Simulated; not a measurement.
# GeN: the cost of one run

Program: an electronic-structure code. Level of theory: DFT PBE+D3(BJ), scalar-relativistic, plane waves, PAW. These are calculated values, not measurements.

6 further runs of the same task are left out: 1 that didn't finish, 5 set aside as unsound or not needed. Runs told in other sessions of the task aren't counted.

## Step 1: The system as given

The structure is trigonal, space group P3m1 (No. 156). The conventional cell has a = 4.023 Å, b = 4.023 Å, c = 17.284 Å, α = 90.00°, β = 90.00°, γ = 120.00°. Ge (site symmetry 3m) has 1 N at 2.12 Å and 3 Ge at 2.42 Å in its first shell of neighbours. Ge (site symmetry 3m) is surrounded by 3 Ge at 2.42 Å. Around N (site symmetry 3m) lie 1 N at 1.10 Å.

Coordinates:

```
Ge N
1.0
     4.02269    0.00000    0.00000
    -2.01134    3.48375    0.00000
     0.00000    0.00000   17.28426
Ge N
2 2
Direct
  0.33333 0.66667 0.27101
  0.66667 0.33333 0.23142
  0.33333 0.66667 0.39367
  0.33333 0.66667 0.45731
```

This is the geometry of the first run shown, built on a cell relaxed beforehand with the same method.

## Step 2: Plan of the line

Atoms count from 1 in the order of the input.

N2 is moved over the surface cell; relaxed at each place: the height of the adsorbate's atoms; substrate rigid; the origin of the map has the adsorbate above Ge1.

First coordinate, position of N3 along the first surface vector, from above Ge1: 9 values from 0.000 to 0.889, periodic. Second coordinate, position of N3 along the second surface vector, from above Ge1: 9 values from 0.000 to 0.889, periodic.

Relaxed at each point: the height of the adsorbate's atoms; substrate rigid. Points are written as (first, second).

The two vectors of the plane (Å): (4.023, 0.000, 0.000); (-2.011, 3.484, 0.000).

## Step 3: Point (0/9, 0/9) of the map's two axes

input.yaml

```yaml
crystal:
  lattice:
    - [4.0226895311, 0.0, 0.0]
    - [-2.0113447656, 3.4837513255, 0.0]
    - [0.0, 0.0, 17.2842610258]
  atoms:
    - { symbol: Ge, position: [0.3333333333, 0.6666666667, 0.2710130921] }
    - { symbol: Ge, position: [0.6666666667, 0.3333333333, 0.2314244152] }
    - { symbol: "N", position: [0.3333333333, 0.6666666667, 0.3936680322] }
    - { symbol: "N", position: [0.3333333333, 0.6666666667, 0.4573097464] }
basis:
  ecutwfc: 420
kpoints:
  mp_grid: { grid: [9, 9, 1] }
hamiltonian:
  xc: pbe
  pseudopotentials: { kind: paw, paw: { folder: soft_1 } }
  dispersion: d3bj
scf:
  occupations: { method: gaussian, width: 0.1 }
output:
  forces: true
  eigenvalues: true
relax:
  adjacent_minimum: "off"
  f_tol: 0.025
  max_steps: 16
  constraints: [{ sites: [0, 1] }, { sites: [2, 3], fix: xy }]
efield:
  axis: 3
  dipole_correction: true
  ramp_width: 0.04
```

Started as:

```bash
$ dft run input.yaml --threads 1 --pin off --max-ram 3072MiB --backend cpu --events-out ev --progress --plain --runs-dir out
```

What time and memory should one allow on 1 thread of Arm Neoverse V1, shared host?

About 85 s, with a peak of 0.4 GiB.
